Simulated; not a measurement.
# A Sn vacancy in perovskite SrSnO3, 39 atoms, charge 0

Wanted: geometry and frontier levels of the defect cell, compared across PBEsol and HSE06.

Method: density functional theory, PAW datasets, plane waves.

## (1) The starting cell

39 atoms (8 Sr, 7 Sn, 24 O); a = 8.117 Å, b = 8.117 Å, c = 8.117 Å, α = 90.00°, β = 90.00°, γ = 90.00°. All atoms were shaken off their sites by about 0.02 Å along each axis. Defect site 1: (0.250, 0.250, 0.250).

Steps to follow: (2) PBEsol relaxation at the single k point (¼, ¼, ¼), on 1 × NVIDIA H100 80GB HBM3 with 2 threads of AMD EPYC 7R13; (3) HSE06 single point at the single k point (¼, ¼, ¼), on 1 × NVIDIA H100 80GB HBM3 with 2 threads of AMD EPYC 7R13.

## (2) Relaxing the atoms with PBEsol

Input file in.yaml:

```yaml
crystal:
  lattice:
    - [8.116700, 0.000000, 0.000000]
    - [0.000000, 8.116700, 0.000000]
    - [0.000000, 0.000000, 8.116700]
  atoms:
    - { symbol: Sr, position: [0.998241, 0.998845, 0.999893] }
    - { symbol: Sr, position: [0.000702, 0.997297, 0.497367] }
    - { symbol: Sr, position: [0.003154, 0.503818, 0.000527] }
    - { symbol: Sr, position: [0.000967, 0.501851, 0.501458] }
    - { symbol: Sr, position: [0.504501, 0.997837, 0.995302] }
    - { symbol: Sr, position: [0.501505, 0.999115, 0.500958] }
    - { symbol: Sr, position: [0.500370, 0.498743, 0.001571] }
    - { symbol: Sr, position: [0.500223, 0.500328, 0.497489] }
    - { symbol: Sn, position: [0.249466, 0.251591, 0.754364] }
    - { symbol: Sn, position: [0.254325, 0.750193, 0.251383] }
    - { symbol: Sn, position: [0.251993, 0.746980, 0.749034] }
    - { symbol: Sn, position: [0.751050, 0.247715, 0.245985] }
    - { symbol: Sn, position: [0.747126, 0.246519, 0.752987] }
    - { symbol: Sn, position: [0.753066, 0.752057, 0.252329] }
    - { symbol: Sn, position: [0.750581, 0.746846, 0.748372] }
    - { symbol: O, position: [0.249244, 0.253419, 0.001241] }
    - { symbol: O, position: [0.249842, 0.252457, 0.501123] }
    - { symbol: O, position: [0.250367, 0.749069, 0.000733] }
    - { symbol: O, position: [0.250423, 0.752115, 0.502845] }
    - { symbol: O, position: [0.754183, 0.248289, 0.001008] }
    - { symbol: O, position: [0.750047, 0.251021, 0.499946] }
    - { symbol: O, position: [0.753207, 0.750271, 0.000219] }
    - { symbol: O, position: [0.751087, 0.747729, 0.498816] }
    - { symbol: O, position: [0.001269, 0.249527, 0.250422] }
    - { symbol: O, position: [0.999173, 0.248895, 0.746130] }
    - { symbol: O, position: [0.998727, 0.751653, 0.251816] }
    - { symbol: O, position: [0.000384, 0.747821, 0.747686] }
    - { symbol: O, position: [0.499260, 0.250083, 0.248781] }
    - { symbol: O, position: [0.502251, 0.253428, 0.746758] }
    - { symbol: O, position: [0.493491, 0.753214, 0.250767] }
    - { symbol: O, position: [0.493485, 0.745957, 0.751018] }
    - { symbol: O, position: [0.249249, 0.001614, 0.248301] }
    - { symbol: O, position: [0.250421, 0.004431, 0.750488] }
    - { symbol: O, position: [0.244416, 0.499942, 0.251415] }
    - { symbol: O, position: [0.250274, 0.500774, 0.748340] }
    - { symbol: O, position: [0.752619, 0.005438, 0.249835] }
    - { symbol: O, position: [0.752086, 0.002760, 0.752149] }
    - { symbol: O, position: [0.748049, 0.499680, 0.249716] }
    - { symbol: O, position: [0.751435, 0.498682, 0.746734] }
  symmetry: { detect: false }
kpoints:
  mp_grid: { grid: [1, 1, 1], shift: [0.25, 0.25, 0.25] }
hamiltonian:
  xc: pbesol
scf:
  occupations: { method: fermi_dirac, width: 0.01 }
relax:
  f_tol: 0.03
  max_steps: 80
  escape_saddle: false
  adjacent_minimum: "off"
output:
  forces: true
  eigenvalues: true
  populations: true
```

The run is started by

```bash
$ dft run in.yaml --threads 2 --pin off --max-ram 19000MiB --runs-dir r --events-out ev --progress --plain --backend cuda --devices 0, --max-vram 18GiB
```

Log:

```text
Pseudopotentials: kind: paw
Functional definition: PBEsol
  exchange = pbesol_x
  correlation = pbesol_c
Crystal: 39 atoms, lattice volume = 534.735 Å³
Basis set: ecut = 420 eV, 10395 PW (Γ), exchange–correlation on 120×120×120 points (8 copies of the dense FFT grid, shifted against one another)
Bands: 200, of which v1, the nominal top of the filled ones, is band 161 counted from 1 (160 counted from 0)
Symmetry: 1 space group operations
k-points: 1
Non-local potential: Sr, projectors of the file, l = 0: 3, l = 1: 2, l = 2: 2
Non-local potential: Sn, projectors of the file, l = 0: 2, l = 1: 2, l = 2: 2, l = 3: 2
Non-local potential: O, projectors of the file, l = 0: 2, l = 1: 2, l = 2: 1
PAW form: soft (Blöchl's): semilocal exchange-correlation on the pseudo side does not see the compensation charge
PAW frozen core: Sr, regenerated for the run's functional, and the local potential with it (the file was generated under x = pbe(κ = 0.804, μ = 0.2195149727645171), c = pbe(β = 0.06672455060314922))
PAW frozen core: Sn, regenerated for the run's functional, and the local potential with it (the file was generated under x = pbe(κ = 0.804, μ = 0.2195149727645171), c = pbe(β = 0.06672455060314922))
PAW frozen core: O, regenerated for the run's functional, and the local potential with it (the file was generated under x = pbe(κ = 0.804, μ = 0.2195149727645171), c = pbe(β = 0.06672455060314922))
PAW one-centre angular grid: Sr, 110 points (default); XC on 64 Gauss nodes
PAW one-centre angular grid: Sn, 590 points (default); XC on 64 Gauss nodes
PAW one-centre angular grid: O, 110 points (default); XC on 64 Gauss nodes
Initial density: superposition of atomic densities (neutral atoms: chi_scale 0, normalization atom), corrected by the library's trained network
Initial wavefunctions: pseudopotential atomic-orbital guess
Functional: x = pbesol(κ = 0.804, μ = 0.12345679012345678), c = pbesol(β = 0.046)
SCF iter   1: F=—  HF=-83063.741243 eV  |F-HF|=—  |Δ(HF+E_count)|=         —  Δρ=2.33e-2  dr2=2.00e0  ethr=1.77e-3  ⟨swp⟩=9.0  Hψ=1080  notcnv=0  defer=25
preconditioner: auto → Resta (q_TF=auto, 2.507 Å⁻¹)  ε∞=3.7  [insulator: Δε(μ)=0.040 eV  Ē_g=17.019 eV  σ=0.010 eV  W_gap=0.76  n_scr=146 (ndim 8)  ℏωp=28.1 eV  f_vac=0.003  D(μ)=47.57/eV (n_scr^D=586)  ε∞_Penn≈3.7]
SCF iter   2: F=—  HF=-83063.303098 eV  |F-HF|=—  |Δ(HF+E_count)|=   4.38e-1  Δρ=1.19e-2  dr2=4.66e-1  ethr=6.21e-4  ⟨swp⟩=2.0  Hψ=297  notcnv=0  defer=33
SCF iter   3: F=—  HF=-83063.263909 eV  |F-HF|=—  |Δ(HF+E_count)|=   3.92e-2  Δρ=1.42e-2  dr2=9.34e-1  ethr=1.45e-4  ⟨swp⟩=2.0  Hψ=174  notcnv=0  defer=33
SCF iter   4: F=—  HF=-83063.233265 eV  |F-HF|=—  |Δ(HF+E_count)|=   3.06e-2  Δρ=5.71e-3  dr2=1.12e-1  ethr=1.45e-4  ⟨swp⟩=1.0  Hψ=167  notcnv=0  defer=33
SCF iter   5: F=—  HF=-83063.226406 eV  |F-HF|=—  |Δ(HF+E_count)|=   6.86e-3  Δρ=2.42e-3  dr2=3.12e-2  ethr=3.49e-5  ⟨swp⟩=2.0  Hψ=170  notcnv=0  defer=33
SCF iter   6: F=—  HF=-83063.225300 eV  |F-HF|=—  |Δ(HF+E_count)|=   1.11e-3  Δρ=2.87e-3  dr2=3.48e-2  ethr=9.69e-6  ⟨swp⟩=2.0  Hψ=171  notcnv=0  defer=33
SCF iter   7: F=—  HF=-83063.224144 eV  |F-HF|=—  |Δ(HF+E_count)|=   1.16e-3  Δρ=5.52e-4  dr2=8.70e-4  ethr=9.69e-6  ⟨swp⟩=1.0  Hψ=167  notcnv=0  defer=33
SCF iter   8: F=—  HF=-83063.225229 eV  |F-HF|=—  |Δ(HF+E_count)|=   1.08e-3  Δρ=7.58e-4  dr2=2.75e-3  ethr=2.70e-7  ⟨swp⟩=2.0  Hψ=305  notcnv=0  defer=33
SCF iter   9: F=—  HF=-83063.225190 eV  |F-HF|=—  |Δ(HF+E_count)|=   3.91e-5  Δρ=5.24e-4  dr2=1.54e-3  ethr=2.70e-7  ⟨swp⟩=1.0  Hψ=167  notcnv=0  defer=33
SCF iter  10: F=—  HF=-83063.225167 eV  |F-HF|=—  |Δ(HF+E_count)|=   2.31e-5  Δρ=1.27e-4  dr2=1.03e-4  ethr=2.70e-7  ⟨swp⟩=1.0  Hψ=167  notcnv=0  defer=33
SCF iter  11: F=—  HF=-83063.225166 eV  |F-HF|=—  |Δ(HF+E_count)|=   7.02e-7  Δρ=1.06e-4  dr2=8.24e-5  ethr=3.19e-8  ⟨swp⟩=1.0  Hψ=167  notcnv=0  defer=33
SCF iter  12: F=-83063.225155 eV  HF=-83063.225165 eV  |F-HF|=1.05e-5  |Δ(HF+E_count)|=   8.96e-7  Δρ=3.75e-5  dr2=1.11e-5  ethr=6.99e-9  ⟨swp⟩=13.0  Hψ=960  notcnv=0
SCF 1 converged in 12 iterations: F = -83063.225155 eV  dr2 = 1.11e-5
relax step   1: F+E_penalty+E_count = -83063.22515456 eV  Δ(F+E_penalty+E_count) = +0.000e0 eV  max|allowed force component| = 2.619e0 eV/Å  Δτ_max = 0.0000 Å  (12 SCF iters, dr2 threshold 2.25e-5 eV, accepted)
Initial density: handed on by an earlier stage of this run
Initial wavefunctions: those handed on with the density
SCF iter   1: F=—  HF=-83069.598457 eV  |F-HF|=—  |Δ(HF+E_count)|=         —  Δρ=5.80e-2  dr2=4.67e1  ethr=3.10e-3  ⟨swp⟩=6.0  Hψ=611  notcnv=0  defer=31
preconditioner: auto → Resta (q_TF=auto, 2.507 Å⁻¹)  ε∞=3.7  [insulator: Δε(μ)=0.032 eV  Ē_g=17.119 eV  σ=0.010 eV  W_gap=0.66  n_scr=146 (ndim 8)  ℏωp=28.1 eV  f_vac=0.005  D(μ)=57.81/eV (n_scr^D=750)  ε∞_Penn≈3.7]
SCF iter   2: F=—  HF=-83065.369076 eV  |F-HF|=—  |Δ(HF+E_count)|=    4.23e0  Δρ=3.44e-2  dr2=6.39e0  ethr=3.10e-3  ⟨swp⟩=3.0  Hψ=277  notcnv=0  defer=30
SCF iter   3: F=—  HF=-83064.477522 eV  |F-HF|=—  |Δ(HF+E_count)|=   8.92e-1  Δρ=1.52e-2  dr2=1.32e0  ethr=1.98e-3  ⟨swp⟩=2.0  Hψ=237  notcnv=0  defer=30
SCF iter   4: F=—  HF=-83064.667664 eV  |F-HF|=—  |Δ(HF+E_count)|=   1.90e-1  Δρ=3.85e-2  dr2=1.79e1  ethr=4.11e-4  ⟨swp⟩=2.0  Hψ=240  notcnv=0  defer=30  recentre
SCF iter   5: F=—  HF=-83064.553101 eV  |F-HF|=—  |Δ(HF+E_count)|=   1.15e-1  Δρ=1.73e-2  dr2=2.73e0  ethr=4.11e-4  ⟨swp⟩=3.0  Hψ=223  notcnv=0  defer=30
SCF iter   6: F=—  HF=-83064.333324 eV  |F-HF|=—  |Δ(HF+E_count)|=   2.20e-1  Δρ=6.25e-3  dr2=2.58e-1  ethr=4.11e-4  ⟨swp⟩=2.0  Hψ=237  notcnv=0  defer=30
[... from here the SCF cycle lines were not kept, up to the last twenty ...]
relax step   2: F+E_penalty+E_count = -83064.31298346 eV  Δ(F+E_penalty+E_count) = -1.088e0 eV  max|allowed force component| = 7.645e-1 eV/Å  Δτ_max = 0.1950 Å  (16 SCF iters, dr2 threshold 1.00e-4 eV, accepted)
preconditioner: auto → Kerker (q_TF=auto, 2.507 Å⁻¹)  [metal: Δε(μ)=0.013 eV  Ē_g=17.148 eV  σ=0.010 eV  W_gap=0.31  n_scr=146 (ndim 8)  ℏωp=28.1 eV  f_vac=0.005  D(μ)=96.47/eV (n_scr^D=1742)]
preconditioner: auto → Resta (q_TF=auto, 2.507 Å⁻¹)  ε∞=3.7  [insulator: Δε(μ)=0.053 eV  Ē_g=17.123 eV  σ=0.010 eV  W_gap=0.87  n_scr=146 (ndim 8)  ℏωp=28.1 eV  f_vac=0.005  D(μ)=27.05/eV (n_scr^D=250)  ε∞_Penn≈3.7]
relax step   3: F+E_penalty+E_count = -83064.47802847 eV  Δ(F+E_penalty+E_count) = -1.650e-1 eV  max|allowed force component| = 2.344e-1 eV/Å  Δτ_max = 0.1020 Å  (16 SCF iters, dr2 threshold 3.65e-5 eV, accepted)
[... from here on, the SCF cycles and remarks between the steps are left out ...]
relax step   4: F+E_penalty+E_count = -83064.55732496 eV  Δ(F+E_penalty+E_count) = -7.930e-2 eV  max|allowed force component| = 1.272e-1 eV/Å  Δτ_max = 0.1209 Å  (21 SCF iters, dr2 threshold 4.68e-6 eV, accepted)
relax step   5: F+E_penalty+E_count = -83064.63555129 eV  Δ(F+E_penalty+E_count) = -7.823e-2 eV  max|allowed force component| = 1.799e-1 eV/Å  Δτ_max = 0.0862 Å  (18 SCF iters, dr2 threshold 1.52e-6 eV, accepted)
relax step   6: F+E_penalty+E_count = -83065.08393387 eV  Δ(F+E_penalty+E_count) = -4.484e-1 eV  max|allowed force component| = 2.512e-1 eV/Å  Δτ_max = 0.2000 Å  (20 SCF iters, dr2 threshold 9.53e-6 eV, accepted)
relax step   7: F+E_penalty+E_count = -83065.64501114 eV  Δ(F+E_penalty+E_count) = -5.611e-1 eV  max|allowed force component| = 2.034e-1 eV/Å  Δτ_max = 0.2000 Å  (11 SCF iters, dr2 threshold 6.31e-5 eV, accepted)
relax step   8: F+E_penalty+E_count = -83065.75887162 eV  Δ(F+E_penalty+E_count) = -1.139e-1 eV  max|allowed force component| = 3.387e-1 eV/Å  Δτ_max = 0.1938 Å  (9 SCF iters, dr2 threshold 2.71e-5 eV, accepted)
relax step   9: F+E_penalty+E_count = -83065.91211305 eV  Δ(F+E_penalty+E_count) = -1.532e-1 eV  max|allowed force component| = 8.363e-2 eV/Å  Δτ_max = 0.2000 Å  (9 SCF iters, dr2 threshold 7.52e-5 eV, accepted)
relax step  10: F+E_penalty+E_count = -83065.99938586 eV  Δ(F+E_penalty+E_count) = -8.727e-2 eV  max|allowed force component| = 1.017e-1 eV/Å  Δτ_max = 0.2000 Å  (13 SCF iters, accepted)
relax step  11: F+E_penalty+E_count = -83065.93614639 eV  Δ(F+E_penalty+E_count) = +6.324e-2 eV  max|allowed force component| = 2.470e-1 eV/Å  Δτ_max = 0.1712 Å  (11 SCF iters, rejected (line search))
iter 1 solved again at ethr=1.95e-3 eV; its pass at ethr=3.10e-3 eV (dr2=6.28e0 eV) is discarded
SCF iter   1: F=—  HF=-83066.198001 eV  |F-HF|=—  |Δ(HF+E_count)|=         —  Δρ=2.38e-2  dr2=5.99e0  ethr=1.95e-3  ⟨swp⟩=1.0  Hψ=599  notcnv=0  defer=33
preconditioner: auto → Resta (q_TF=auto, 2.507 Å⁻¹)  ε∞=3.7  [insulator: Δε(μ)=0.027 eV  Ē_g=17.178 eV  σ=0.010 eV  W_gap=0.59  n_scr=146 (ndim 8)  ℏωp=28.1 eV  f_vac=0.005  D(μ)=86.37/eV (n_scr^D=1364)  ε∞_Penn≈3.7]
SCF iter   2: F=—  HF=-83066.055115 eV  |F-HF|=—  |Δ(HF+E_count)|=   1.43e-1  Δρ=1.03e-2  dr2=2.45e-1  ethr=1.86e-3  ⟨swp⟩=1.0  Hψ=167  notcnv=0  defer=33
SCF iter   3: F=—  HF=-83066.024782 eV  |F-HF|=—  |Δ(HF+E_count)|=   3.03e-2  Δρ=4.16e-3  dr2=8.81e-2  ethr=7.61e-5  ⟨swp⟩=2.0  Hψ=171  notcnv=0  defer=33
SCF iter   4: F=—  HF=-83066.020167 eV  |F-HF|=—  |Δ(HF+E_count)|=   4.61e-3  Δρ=3.36e-3  dr2=9.02e-2  ethr=2.73e-5  ⟨swp⟩=2.0  Hψ=171  notcnv=0  defer=33
SCF iter   5: F=—  HF=-83066.017569 eV  |F-HF|=—  |Δ(HF+E_count)|=   2.60e-3  Δρ=1.63e-3  dr2=2.87e-2  ethr=2.73e-5  ⟨swp⟩=1.0  Hψ=167  notcnv=0  defer=33
SCF iter   6: F=—  HF=-83066.016952 eV  |F-HF|=—  |Δ(HF+E_count)|=   6.17e-4  Δρ=8.88e-4  dr2=7.27e-3  ethr=8.92e-6  ⟨swp⟩=1.0  Hψ=167  notcnv=0  defer=33
SCF iter   7: F=—  HF=-83066.016685 eV  |F-HF|=—  |Δ(HF+E_count)|=   2.67e-4  Δρ=4.08e-4  dr2=1.59e-3  ethr=2.26e-6  ⟨swp⟩=1.0  Hψ=167  notcnv=0  defer=33
SCF iter   8: F=—  HF=-83066.016613 eV  |F-HF|=—  |Δ(HF+E_count)|=   7.19e-5  Δρ=1.55e-4  dr2=1.97e-4  ethr=4.94e-7  ⟨swp⟩=1.0  Hψ=167  notcnv=0  defer=33
SCF iter   9: F=—  HF=-83066.016545 eV  |F-HF|=—  |Δ(HF+E_count)|=   6.86e-5  Δρ=6.24e-5  dr2=1.39e-5  ethr=6.12e-8  ⟨swp⟩=1.0  Hψ=167  notcnv=0  defer=33
SCF iter  10: F=—  HF=-83066.017411 eV  |F-HF|=—  |Δ(HF+E_count)|=   8.66e-4  Δρ=2.62e-5  dr2=3.56e-6  ethr=4.32e-9  ⟨swp⟩=2.0  Hψ=249  notcnv=0  defer=33
SCF iter  11: F=—  HF=-83066.017411 eV  |F-HF|=—  |Δ(HF+E_count)|=   1.36e-7  Δρ=8.55e-6  dr2=4.79e-7  ethr=1.11e-9  ⟨swp⟩=1.0  Hψ=167  notcnv=0  defer=33
SCF iter  12: F=—  HF=-83066.017411 eV  |F-HF|=—  |Δ(HF+E_count)|=   1.41e-8  Δρ=4.03e-6  dr2=1.08e-7  ethr=3.11e-11  ⟨swp⟩=16.0  Hψ=1052  notcnv=0
SCF iter  13: F=-83066.017411 eV  HF=-83066.017411 eV  |F-HF|=2.68e-8  |Δ(HF+E_count)|=  2.76e-10  Δρ=1.81e-6  dr2=2.94e-8  ethr=3.11e-11  ⟨swp⟩=3.0  Hψ=459  notcnv=0
SCF 12 converged in 13 iterations: F = -83066.017411 eV  dr2 = 2.94e-8
relax step  12: F+E_penalty+E_count = -83066.01741090 eV  Δ(F+E_penalty+E_count) = -1.803e-2 eV  max|allowed force component| = 2.719e-2 eV/Å  Δτ_max = 0.0717 Å  (13 SCF iters, accepted)
SCF converged after 13 iterations
Free energy (F): -83066.017411 eV
Harris-Foulkes:  -83066.017411 eV  (|F-HF|=2.68e-8)
Internal energy: -83065.996802 eV  (E = F + TS)
E sigma→0 (E₀):  -83066.007106 eV
Entropy (-TS):   -0.020609 eV (-0.528 meV/atom)
Fermi energy:    8.063294 eV
--- Per-component energies (eV) ---
  E_band       = -968.127869
  E_kinetic    = 7484.228480
  E_local      = -18732.557172  (includes V_loc(G=0)·N_el)
  E_nonlocal   = 2597.786399
  E_hartree    = 7837.536954
  E_xc         = -5765.811739
  E_vxc        = -4207.129769  (∫ρ·V_xc dr)
  E_paw        = -53339.941534  (= ΣΔE_a)
  E_vpaw       = -3785.588264  (= ΣTr[D̂ρ^β])
  E_aug_tail   = 0.058090  (compensation charges beyond the density's cutoff)
  E_ewald      = -23151.211848
  E_core_change = 3.915567  (= ΣΔE_core)
  E_smearing   = -0.020609  (= −TS)
  E_closure    = 0.000000  (closes the sum)
  Σ components = -83066.017411   (vs F -83066.017411, Δ=0.00e0)
--- Forces (eV/Å), atoms counted from 1 ---
  atom   1  Sr     0.00525595    -0.01070051     0.00641122
  atom   2  Sr    -0.01692630     0.00314233    -0.00425349
  atom   3  Sr    -0.00609185    -0.02093734     0.01086132
  atom   4  Sr     0.00221753    -0.00635684    -0.00825630
  atom   5  Sr    -0.00245381     0.00671657     0.00693325
  atom   6  Sr     0.00333358     0.02082652    -0.01021869
  atom   7  Sr     0.01874295    -0.00199095     0.00307490
  atom   8  Sr    -0.00557211     0.01194784    -0.00572164
  atom   9  Sn    -0.00004379    -0.00161728     0.00038588
  atom  10  Sn    -0.00038957    -0.00079378     0.00085264
  atom  11  Sn     0.00200185     0.00010641    -0.00110183
  atom  12  Sn     0.00132627    -0.00010440    -0.00036540
  atom  13  Sn     0.00071591     0.00016555     0.00033287
  atom  14  Sn    -0.00060304     0.00001563    -0.00063264
  atom  15  Sn    -0.00134327    -0.00086167     0.00109969
  atom  16  O      0.01752659    -0.01145286    -0.00037486
  atom  17  O     -0.01620429     0.01232439    -0.00083154
  atom  18  O     -0.01129867     0.00486390     0.02529080
  atom  19  O      0.01076360    -0.00618944    -0.02718901
  atom  20  O      0.00144351     0.00968039    -0.02311378
  atom  21  O     -0.00126178    -0.00958790     0.02355443
  atom  22  O     -0.00462969    -0.00099089    -0.00980803
  atom  23  O      0.00519858     0.00095886     0.01035853
  atom  24  O     -0.01973046     0.02080351    -0.00912336
  atom  25  O      0.01434431    -0.00010129     0.00644740
  atom  26  O     -0.00882762    -0.01224765     0.00976871
  atom  27  O     -0.00520662     0.00301091     0.00351028
  atom  28  O      0.01947219    -0.02185046     0.01018086
  atom  29  O     -0.01473466    -0.00042648    -0.00676690
  atom  30  O      0.00997427     0.01275865    -0.00948198
  atom  31  O      0.00412642    -0.00296070    -0.00291677
  atom  32  O      0.00570153    -0.00244208    -0.00124510
  atom  33  O     -0.00037765    -0.00251033    -0.00012847
  atom  34  O     -0.00640004     0.00366028     0.00268166
  atom  35  O      0.00116970     0.00225323     0.00045846
  atom  36  O     -0.00518562    -0.00030730    -0.00347738
  atom  37  O      0.00843169     0.01103419    -0.00300871
  atom  38  O      0.00398922     0.00086802     0.00327392
  atom  39  O     -0.00845614    -0.01070712     0.00254001
  max |Σ_I F_I| component: 1.30e-6 eV/Å
--- Band table (eV) ---
  k-point 0: bands = [... 149 lower levels ..., "7.6287", "7.6717", "7.6894", "7.7039", "7.7451", "7.7688", "7.8005", "7.8596", "7.9375", "7.9670", "8.0224", "8.0451", "8.0852", "8.0916", "11.6533", "13.0720", "13.1014", "13.5000", "14.2655", "14.3269", "14.3460", "14.8940", "14.9227", "15.2353", ... 27 higher levels ...]
--- Relaxed structure (12 steps of the walk, 11 accepted, 0 SCFs on fresh bases) ---
  F+E_penalty+E_count = -83066.01741090 eV   max|allowed force component| = 2.719e-2 eV/Å
  atoms:
    - { symbol: Sr, position: [0.9983644732006315, 1.0072904885189122, 0.9909967331613057] }
    - { symbol: Sr, position: [0.000653593044754852, 1.0153899223542668, 0.4768439191866229] }
[... 4 atoms left out ...]
    - { symbol: Sr, position: [0.5000070782763812, 0.48502510688392375, 0.022929695775865736] }
    - { symbol: Sr, position: [0.502224066045431, 0.49306295486721274, 0.5086820655200132] }
[... 7 atoms left out ...]
    - { symbol: O, position: [0.22654884326952132, 0.22678604591915238, -0.009035178681129444] }
    - { symbol: O, position: [0.2739768300054597, 0.27358242337261646, 0.5088174181364108] }
[... 6 atoms left out ...]
    - { symbol: O, position: [-0.011110869737227575, 0.2831155683043018, 0.2813886025235021] }
[... 3 atoms left out ...]
    - { symbol: O, position: [0.5117470688915522, 0.21735223423730038, 0.21833097019012845] }
[... 3 atoms left out ...]
    - { symbol: O, position: [0.22531268333885984, -0.00952670896445316, 0.27525823704530034] }
[... 1 atom left out ...]
    - { symbol: O, position: [0.27540228013248597, 0.5099208475862316, 0.2244956914614418] }
[... 5 atoms left out; the next input holds them all, rounded ...]
--- Löwdin populations: 39 sites ---
  site symbol       q [e]
     0     Sr      8.2288
     1     Sr      8.2308
     2     Sr      8.2359
     3     Sr      8.2306
     4     Sr      8.2307
     5     Sr      8.2359
     6     Sr      8.2307
     7     Sr      8.2288
     8     Sn     12.5185
     9     Sn     12.5161
    10     Sn     12.4747
    11     Sn     12.5123
    12     Sn     12.4758
    13     Sn     12.4738
    14     Sn     12.4630
    15      O      6.8648
    16      O      6.8648
    17      O      6.9212
    18      O      6.9212
    19      O      6.9256
    20      O      6.9258
    21      O      6.8987
    22      O      6.8987
    23      O      6.8684
    24      O      6.9325
    25      O      6.9283
    26      O      6.9038
    27      O      6.8686
    28      O      6.9326
    29      O      6.9282
    30      O      6.9036
    31      O      6.8621
    32      O      6.9164
    33      O      6.8623
    34      O      6.9165
    35      O      6.9155
    36      O      6.9006
    37      O      6.9154
    38      O      6.9005
  spilling = 0.009433 (of n_electrons = 322.000000)
```

Run time: 53 s. Hardware: 1 × NVIDIA H100 80GB HBM3 with 2 threads of AMD EPYC 7R13, shared host; peak host memory 1.2 GiB.

The walk:

| accepted step | energy change (eV) | largest force component (eV/Å) | SCF cycles |
| --- | --- | --- | --- |
| 1 | 0.000 | 2.619 | 12 |
| 2 | -1.088 | 0.765 | 16 |
| 3 | -1.253 | 0.234 | 16 |
| 4 | -1.332 | 0.127 | 21 |
| 5 | -1.410 | 0.180 | 18 |
| 6 | -1.859 | 0.251 | 20 |
| 7 | -2.420 | 0.203 | 11 |
| 8 | -2.534 | 0.339 | 9 |
| 9 | -2.687 | 0.084 | 9 |
| 10 | -2.774 | 0.102 | 13 |
| 11 | -2.792 | 0.027 | 13 |

Largest shifts, less the median shift:

| atom | shift (Å) | dx | dy | dz |
| --- | --- | --- | --- | --- |
| O37 | 0.519 | -0.250 | -0.032 | 0.454 |
| O23 | 0.516 | -0.376 | 0.352 | 0.021 |
| O22 | 0.494 | 0.347 | -0.352 | 0.000 |
| O39 | 0.488 | 0.227 | 0.004 | -0.431 |
| O27 | 0.487 | 0.001 | 0.394 | -0.286 |
| O31 | 0.477 | 0.054 | -0.359 | 0.310 |
| O35 | 0.454 | -0.403 | 0.000 | 0.209 |
| O33 | 0.448 | 0.403 | -0.058 | -0.186 |

Distances from the vacant site:

| atom | before (Å) | after (Å) | own shift (Å) |
| --- | --- | --- | --- |
| O17 | 2.038 | 2.118 | 0.268 |
| O16 | 2.019 | 2.119 | 0.296 |
| O32 | 2.016 | 2.126 | 0.306 |
| O34 | 2.029 | 2.130 | 0.343 |
| O24 | 2.019 | 2.151 | 0.384 |
| O28 | 2.023 | 2.156 | 0.377 |
| Sr3 | 3.516 | 3.149 | 0.378 |
| Sr6 | 3.530 | 3.150 | 0.397 |

Some levels are filled in part, so no gap can be read from this run.

[end of part 1 of 2]
